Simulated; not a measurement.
# BBrClH4N: reaction (ligand exchange), part 3 of 4

Wanted: the energy profile along the reaction (ligand exchange), from relaxed end points and a band of images. Meant to form: B1–Br7, H8–Cl2; to break: B1–Cl2, H8–Br7. The start is a guess near the saddle point, from which both ends are pulled out.

RKS PBE0/def2-SVP.

**6. The band**

crystal.atoms is end A as relaxed above, and neb.final_atoms is end B, turned to lie on A. With 5 inner images the band has 7 in all. The start path is listed, through a guess of the saddle.

input.yaml

```yaml
crystal:
  periodic: [false, false, false]
  atoms:
    - { symbol: B, position_ang: [0.206211, -0.145194, -0.163791] }
    - { symbol: Cl, position_ang: [0.26332, -0.393715, 1.603435] }
    - { symbol: "N", position_ang: [1.31411, -0.466172, -0.926304] }
    - { symbol: H, position_ang: [2.173565, -0.833344, -0.535493] }
    - { symbol: H, position_ang: [1.328604, -0.33914, -1.930171] }
    - { symbol: H, position_ang: [-0.799911, 0.297741, -0.651237] }
    - { symbol: Br, position_ang: [-0.254344, 3.410046, 1.971484] }
    - { symbol: H, position_ang: [-0.151056, 1.982777, 2.020378] }
basis:
  gaussian: { orbitals: def2-SVP }
hamiltonian:
  xc: pbe0
neb:
  order_check: false
  images: 5
  f_tol: 0.03
  max_iterations: 60
  final_atoms:
    - { symbol: B, position_ang: [0.079506, 0.60043291, -0.51475489] }
    - { symbol: Cl, position_ang: [0.13080886, -0.07630853, 3.1184089] }
    - { symbol: "N", position_ang: [1.24176008, 0.0151017, -0.97395996] }
    - { symbol: H, position_ang: [1.25085343, -0.92403864, -1.3511349] }
    - { symbol: H, position_ang: [2.1499099, 0.46038608, -0.9320518] }
    - { symbol: H, position_ang: [-0.9865931, 0.05174676, -0.56498107] }
    - { symbol: Br, position_ang: [0.14612423, 2.3987698, 0.22236123] }
    - { symbol: H, position_ang: [0.06812961, 0.98690891, 2.38441349] }
  initial_path:
    images:
      - { positions_ang: [[0.206211, -0.145194, -0.163791], [0.26332, -0.393715, 1.603435], [1.31411, -0.466172, -0.926304], [2.173565, -0.833344, -0.535493], [1.328604, -0.33914, -1.930171], [-0.799911, 0.297741, -0.651237], [-0.254344, 3.410046, 1.971484], [-0.151056, 1.982777, 2.020378]] }
      - { positions_ang: [[0.13020559, -0.09230098, -0.09736431], [0.19064379, -0.22414482, 1.81633556], [1.30784691, -0.3362516, -0.8764034], [2.02165397, -0.89657281, -0.68969045], [1.4769339, 0.04348334, -1.65694261], [-0.88964301, 0.20777427, -0.61056813], [-0.10554449, 3.02572287, 1.53592181], [-0.05159766, 1.78528874, 1.96701252]] }
      - { positions_ang: [[0.05420019, -0.03940795, -0.03093761], [0.11796758, -0.05457465, 2.02923613], [1.30158382, -0.20633121, -0.8265028], [1.86974294, -0.95980163, -0.8438879], [1.6252638, 0.42610668, -1.38371422], [-0.97937502, 0.11780754, -0.56989926], [0.04325502, 2.64139975, 1.10035961], [0.04786067, 1.58780047, 1.91364705]] }
      - { positions_ang: [[-0.02180522, 0.01348507, 0.03548908], [0.04529136, 0.11499553, 2.24213669], [1.29532073, -0.07641081, -0.7766022], [1.71783191, -1.02303044, -0.99808535], [1.7735937, 0.80873002, -1.11048583], [-1.06910703, 0.02784081, -0.52923039], [0.19205453, 2.25707662, 0.66479742], [0.14731901, 1.39031221, 1.86028157]] }
      - { positions_ang: [[0.01196519, 0.20913435, -0.14792557], [0.07379719, 0.05122751, 2.53422743], [1.27746718, -0.04590664, -0.84238812], [1.56217242, -0.99003318, -1.11576853], [1.89903244, 0.69261537, -1.05100782], [-1.04160239, 0.03580946, -0.54114729], [0.17674443, 2.30430768, 0.51731869], [0.12092254, 1.25584444, 2.03499221]] }
      - { positions_ang: [[0.04573559, 0.40478363, -0.33134023], [0.10230303, -0.01254051, 2.82631816], [1.25961363, -0.01540247, -0.90817404], [1.40651292, -0.95703591, -1.23345172], [2.02447117, 0.57650073, -0.99152981], [-1.01409774, 0.04377811, -0.55306418], [0.16143433, 2.35153874, 0.36983996], [0.09452608, 1.12137668, 2.20970285]] }
      - { positions_ang: [[0.079506, 0.60043291, -0.51475489], [0.13080886, -0.07630853, 3.1184089], [1.24176008, 0.0151017, -0.97395996], [1.25085343, -0.92403864, -1.3511349], [2.1499099, 0.46038608, -0.9320518], [-0.9865931, 0.05174676, -0.56498107], [0.14612423, 2.3987698, 0.22236123], [0.06812961, 0.98690891, 2.38441349]] }
```

Command:

```
dft run input.yaml --threads 2 --pin off --max-ram 3072MiB --backend cpu --events-out ev --progress --plain --runs-dir out
```

Standard output:

```text
Warning: RAYON_NUM_THREADS=2 ignored (pool sized by the plan → 2); use --threads N
Engine: dft, aarch64-unknown-linux-gnu
Functional definition: PBE0
  parameter a = 0.25
  parameter kappa = 0.804
  parameter beta = 0.06672455060314922
  exchange = (1 - a)*pbe_x(kappa = kappa, mu = beta*pi^2/3) + a*exact_x
  correlation = pbe_c(beta = beta)
1041 factors; integrals over basis functions are off by at most 4.2e-4 eV
mean field evaluation 1: about -84769.7231 eV, gradient 4.6e1 eV
mean field evaluation 2: about -84764.8963 eV, gradient 6.3e1 eV
mean field evaluation 4: about -84773.9627 eV, gradient 1.8e0 eV
mean field evaluation 8: about -84774.0079 eV, gradient 1.2e-1 eV
mean field evaluation 16: about -84774.0080 eV, gradient 2.4e-5 eV
mean field -84774.00796729 eV, -3115.3873309115 hartree, gradient 2.4e-5 eV, S^2 0.000000; 0 other end points of the search recorded, 0 dependent functions left out
[... 4 lines left out ...]
mean field -84773.87461625 eV, -3115.3824303511 hartree, gradient 5.0e-5 eV, S^2 0.000000; 0 other end points of the search recorded, 0 dependent functions left out
[... 2 lines left out ...]
NEB end point (image 0): max|allowed force component| = 2.075e-2 eV/Å (the criterion of neb.relax_end_points is 1.000e-2)
NEB end point (image 6): max|allowed force component| = 1.523e-2 eV/Å (the criterion of neb.relax_end_points is 1.000e-2)
[... 1 line left out ...]
mean field -84772.36673672 eV, -3115.3270168005 hartree, gradient 5.3e-5 eV, S^2 0.000000; 0 other end points of the search recorded, 0 dependent functions left out
[... 4 lines left out ...]
mean field -84770.81998961 eV, -3115.2701748926 hartree, gradient 4.2e-5 eV, S^2 0.000000; 0 other end points of the search recorded, 0 dependent functions left out
[... 3 lines left out ...]
mean field -84770.18580409 eV, -3115.2468690046 hartree, gradient 1.5e-5 eV, S^2 0.000000; 0 other end points of the search recorded, 0 dependent functions left out
[... 4 lines left out ...]
mean field -84772.26625434 eV, -3115.3233241411 hartree, gradient 9.1e-6 eV, S^2 0.000000; 0 other end points of the search recorded, 0 dependent functions left out
[... 3 lines left out ...]
mean field -84773.40748424 eV, -3115.3652635663 hartree, gradient 4.7e-5 eV, S^2 0.000000; 0 other end points of the search recorded, 0 dependent functions left out
[... from here on, the SCF cycles and remarks between the steps are left out, and one step in 2 is shown ...]
NEB iter   1: max|band force component| = 7.761e0 eV/Å  barrier→ = 3.8222 eV  barrier← = 3.6888 eV  Δτ_max = 0.2000 Å  (181 SCF iters)
NEB iter   2: max|band force component| = 2.493e0 eV/Å  barrier→ = 2.0626 eV  barrier← = 1.9293 eV  Δτ_max = 0.1976 Å  (146 SCF iters)
NEB iter   4: max|band force component| = 1.002e0 eV/Å  barrier→ = 1.5832 eV  barrier← = 1.4499 eV  Δτ_max = 0.1573 Å  (139 SCF iters)
NEB iter   6: max|band force component| = 6.975e-1 eV/Å  barrier→ = 1.3895 eV  barrier← = 1.2562 eV  Δτ_max = 0.1079 Å  (148 SCF iters)
NEB iter   8: max|band force component| = 8.554e-1 eV/Å  barrier→ = 1.2265 eV  barrier← = 1.0931 eV  Δτ_max = 0.0272 Å  (150 SCF iters)
NEB iter  10: max|band force component| = 8.827e-1 eV/Å  barrier→ = 1.1623 eV  barrier← = 1.0290 eV  CI = image 3  Δτ_max = 0.1084 Å  (150 SCF iters)
NEB iter  12: max|band force component| = 1.754e0 eV/Å  barrier→ = 1.6436 eV  barrier← = 1.5102 eV  CI = image 3  Δτ_max = 0.0993 Å  (153 SCF iters)
NEB iter  14: max|band force component| = 3.741e-1 eV/Å  barrier→ = 1.5442 eV  barrier← = 1.4109 eV  CI = image 3  Δτ_max = 0.0625 Å  (149 SCF iters)
NEB iter  16: max|band force component| = 1.483e-1 eV/Å  barrier→ = 1.5436 eV  barrier← = 1.4102 eV  CI = image 3  Δτ_max = 0.0180 Å  (136 SCF iters)
NEB iter  18: max|band force component| = 1.085e-1 eV/Å  barrier→ = 1.5396 eV  barrier← = 1.4062 eV  CI = image 3  Δτ_max = 0.0377 Å  (134 SCF iters)
NEB iter  20: max|band force component| = 8.297e-2 eV/Å  barrier→ = 1.5327 eV  barrier← = 1.3993 eV  CI = image 3  Δτ_max = 0.0200 Å  (137 SCF iters)
NEB iter  22: max|band force component| = 6.388e-2 eV/Å  barrier→ = 1.5285 eV  barrier← = 1.3951 eV  CI = image 3  Δτ_max = 0.0200 Å  (120 SCF iters)
NEB iter  24: max|band force component| = 7.155e-2 eV/Å  barrier→ = 1.5236 eV  barrier← = 1.3902 eV  CI = image 3  Δτ_max = 0.0399 Å  (123 SCF iters)
NEB iter  26: max|band force component| = 1.366e-1 eV/Å  barrier→ = 1.5010 eV  barrier← = 1.3677 eV  CI = image 3  Δτ_max = 0.0796 Å  (143 SCF iters)
NEB iter  28: max|band force component| = 2.007e-1 eV/Å  barrier→ = 1.4658 eV  barrier← = 1.3324 eV  CI = image 3  Δτ_max = 0.0399 Å  (140 SCF iters)
NEB iter  30: max|band force component| = 2.175e-1 eV/Å  barrier→ = 1.4078 eV  barrier← = 1.2745 eV  CI = image 3  Δτ_max = 0.0795 Å  (141 SCF iters)
NEB iter  32: max|band force component| = 3.286e-1 eV/Å  barrier→ = 1.3232 eV  barrier← = 1.1898 eV  CI = image 3  Δτ_max = 0.0794 Å  (143 SCF iters)
NEB iter  34: max|band force component| = 7.423e-1 eV/Å  barrier→ = 1.2880 eV  barrier← = 1.1546 eV  CI = image 3  Δτ_max = 0.0399 Å  (148 SCF iters)
NEB iter  36: max|band force component| = 8.332e-1 eV/Å  barrier→ = 1.2090 eV  barrier← = 1.0757 eV  CI = image 3  Δτ_max = 0.1593 Å  (142 SCF iters)
NEB iter  38: max|band force component| = 1.170e0 eV/Å  barrier→ = 1.2861 eV  barrier← = 1.1527 eV  CI = image 2  Δτ_max = 0.1927 Å  (174 SCF iters)
NEB iter  40: max|band force component| = 1.448e0 eV/Å  barrier→ = 1.3342 eV  barrier← = 1.2008 eV  CI = image 2  Δτ_max = 0.0997 Å  (174 SCF iters)
NEB iter  42: max|band force component| = 1.258e0 eV/Å  barrier→ = 1.2821 eV  barrier← = 1.1488 eV  CI = image 2  Δτ_max = 0.1005 Å  (155 SCF iters)
NEB iter  44: max|band force component| = 9.380e-1 eV/Å  barrier→ = 1.2750 eV  barrier← = 1.1417 eV  CI = image 2  Δτ_max = 0.0500 Å  (155 SCF iters)
NEB iter  46: max|band force component| = 5.919e-1 eV/Å  barrier→ = 1.2720 eV  barrier← = 1.1386 eV  CI = image 2  Δτ_max = 0.0250 Å  (133 SCF iters)
NEB iter  48: max|band force component| = 3.642e-1 eV/Å  barrier→ = 1.2712 eV  barrier← = 1.1379 eV  CI = image 2  Δτ_max = 0.0498 Å  (137 SCF iters)
NEB iter  50: max|band force component| = 3.510e-1 eV/Å  barrier→ = 1.2712 eV  barrier← = 1.1378 eV  CI = image 2  Δτ_max = 0.0498 Å  (130 SCF iters)
NEB iter  52: max|band force component| = 1.960e-1 eV/Å  barrier→ = 1.2711 eV  barrier← = 1.1378 eV  CI = image 2  Δτ_max = 0.1010 Å  (139 SCF iters)
NEB iter  54: max|band force component| = 1.478e-1 eV/Å  barrier→ = 1.2711 eV  barrier← = 1.1378 eV  CI = image 2  Δτ_max = 0.1007 Å  (138 SCF iters)
NEB iter  56: max|band force component| = 2.172e-1 eV/Å  barrier→ = 1.2711 eV  barrier← = 1.1378 eV  CI = image 2  Δτ_max = 0.0503 Å  (136 SCF iters)
NEB iter  58: max|band force component| = 1.479e-1 eV/Å  barrier→ = 1.2711 eV  barrier← = 1.1378 eV  CI = image 2  Δτ_max = 0.0502 Å  (136 SCF iters)
NEB iter  60: max|band force component| = 7.949e-2 eV/Å  barrier→ = 1.2711 eV  barrier← = 1.1378 eV  CI = image 2  Δτ_max = 0.0500 Å  (133 SCF iters)
[...]
this run last wrote the band of iteration 60 to <dir>
Error: NEB band did not converge after 60 iterations: max|band force component| = 7.95e-2 eV/Å (threshold 3.0e-2); raise `neb.max_iterations` in a new run, which can start from the last band evaluated (`neb.initial_path`, with `crystal.atoms` and `neb.final_atoms` set to its first and last images), add images, or start from endpoints closer to local minima. Where this run's directory can be resumed (`checkpoint.write`), a resume goes on for up to `neb.max_iterations` more; to start a new run from the last band, take its images' positions from the `neb_iteration` event of iteration 60 (`data.images[].positions_ang`), in the event stream of the run that computed that iteration (not this run's, if it was resumed behind it). With `checkpoint.write`, `steps/00-neb/state/checkpoint.json` in the run directory holds the last saved band, under `neb.evaluated.images[].positions_ang` (a band under a hybrid functional on support functions is neither saved nor resumed: `neb.initial_path` says where its path is): check the last entry of `neb.iterations` there, which is earlier than 60 if that iteration was not saved or its write failed. If the band's step has no `state` directory and holds `state.next`, a write was cut short, and the file is under `state.next` instead (behind a loss of power it can be under `state.prev`)
this run wrote the band of iteration 60 to <dir> as well, whether or not its events were kept: a new run's `neb.initial_path` can list its `images[].positions_ang`
a run's events are kept only if it was started with --events-out <file>, and are in that file
```

Wall time 12 min (2 threads of Arm Neoverse V2, shared host); peak memory 0.22 GiB.

**7. Images and barrier**

The run ended unconverged after 60 band iterations. The table shows its last band, which is no minimum-energy path. The 5 inner images lie between the fixed ends 0 and 6. Energy is taken from image 0, and the path length is the program's own coordinate along the band.

```tsv
image	path (Å)	energy (eV)	B1–Br7 (Å)	H8–Cl2 (Å)	B1–Cl2 (Å)	H8–Br7 (Å)	band force (eV/Å)
0	0.000	0.0000	4.17	2.45	1.79	1.43	-
1	1.325	0.0329	3.54	2.35	1.79	1.43	0.000
2*	2.650	1.2711	2.27	1.50	2.09	1.75	0.000
3	4.454	0.1388	1.94	1.29	3.92	2.60	0.025
4	6.257	0.4565	1.94	1.29	3.83	2.79	0.079
5	8.058	0.5101	1.94	1.29	3.79	3.34	0.066
6	9.861	0.1334	1.94	1.29	3.70	2.58	-
```

The star marks the climbing image.

image, energy (eV) and a bar:
```
        0      0.000 
        1      0.033 #
        2      1.271 ##############################
        3      0.139 ###
        4      0.456 ###########
        5      0.510 ############
        6      0.133 ###
```

How the highest energy settled:

```tsv
iteration	highest image above image 0 (eV)	largest band force (eV/Å)
1	3.8222	7.761
6	1.3895	0.698
11	1.2800	0.793
16	1.5436	0.148
21	1.5307	0.064
26	1.5010	0.137
31	1.3544	0.276
36	1.2090	0.833
41	1.3127	1.337
46	1.2720	0.592
51	1.2712	0.246
56	1.2711	0.217
60	1.2711	0.079
```

The band as a trajectory file:

```xyz
8
image=0 dE=0.0000
B     0.206   -0.145   -0.164
Cl    0.263   -0.394    1.603
N     1.314   -0.466   -0.926
H     2.174   -0.833   -0.535
H     1.329   -0.339   -1.930
H    -0.800    0.298   -0.651
Br   -0.254    3.410    1.971
H    -0.151    1.983    2.020
8
image=1 dE=0.0329
B     0.045   -0.194   -0.070
Cl    0.022   -0.626    1.668
N     1.249   -0.187   -0.747
H     2.142   -0.363   -0.304
H     1.305    0.046   -1.729
H    -0.998    0.068   -0.607
Br    0.238    3.050    1.334
H     0.078    1.719    1.844
8
image=2 dE=1.2711
B     0.107    0.389   -0.046
Cl   -0.047   -0.396    1.888
N     1.241   -0.079   -0.718
H     2.180   -0.036   -0.347
H     1.194   -0.280   -1.707
H    -0.994    0.373   -0.522
Br    0.315    2.450    0.883
H     0.084    1.092    1.958
8
image=3 dE=0.1388
B     0.144    0.854   -0.588
Cl   -0.098   -0.621    3.033
N     1.263    0.135   -0.957
H     2.197    0.329   -0.618
H     1.199   -0.665   -1.575
H    -0.956    0.598   -0.996
Br    0.339    2.351    0.635
H    -0.007    0.532    2.454
8
image=4 dE=0.4565
B    -0.027    0.924   -0.726
Cl    0.708   -0.686    2.666
N     1.068    0.077   -0.628
H     1.528   -0.170    0.233
H     1.459   -0.430   -1.398
H    -0.932    0.786   -1.501
Br   -0.137    2.487    0.422
H     0.414    0.525    2.321
8
image=5 dE=0.5101
B    -0.064    0.830   -0.720
Cl    0.687   -0.589    2.710
N     1.090    0.060   -0.633
H     1.086   -0.874   -0.255
H     2.034    0.393   -0.720
H    -1.132    0.379   -1.027
Br   -0.048    2.711   -0.260
H     0.427    0.603    2.293
8
image=6 dE=0.1334
B     0.080    0.600   -0.515
Cl    0.131   -0.076    3.118
N     1.242    0.015   -0.974
H     1.251   -0.924   -1.351
H     2.150    0.460   -0.932
H    -0.987    0.052   -0.565
Br    0.146    2.399    0.222
H     0.068    0.987    2.384
```

(Continued in part 4 of 4.)
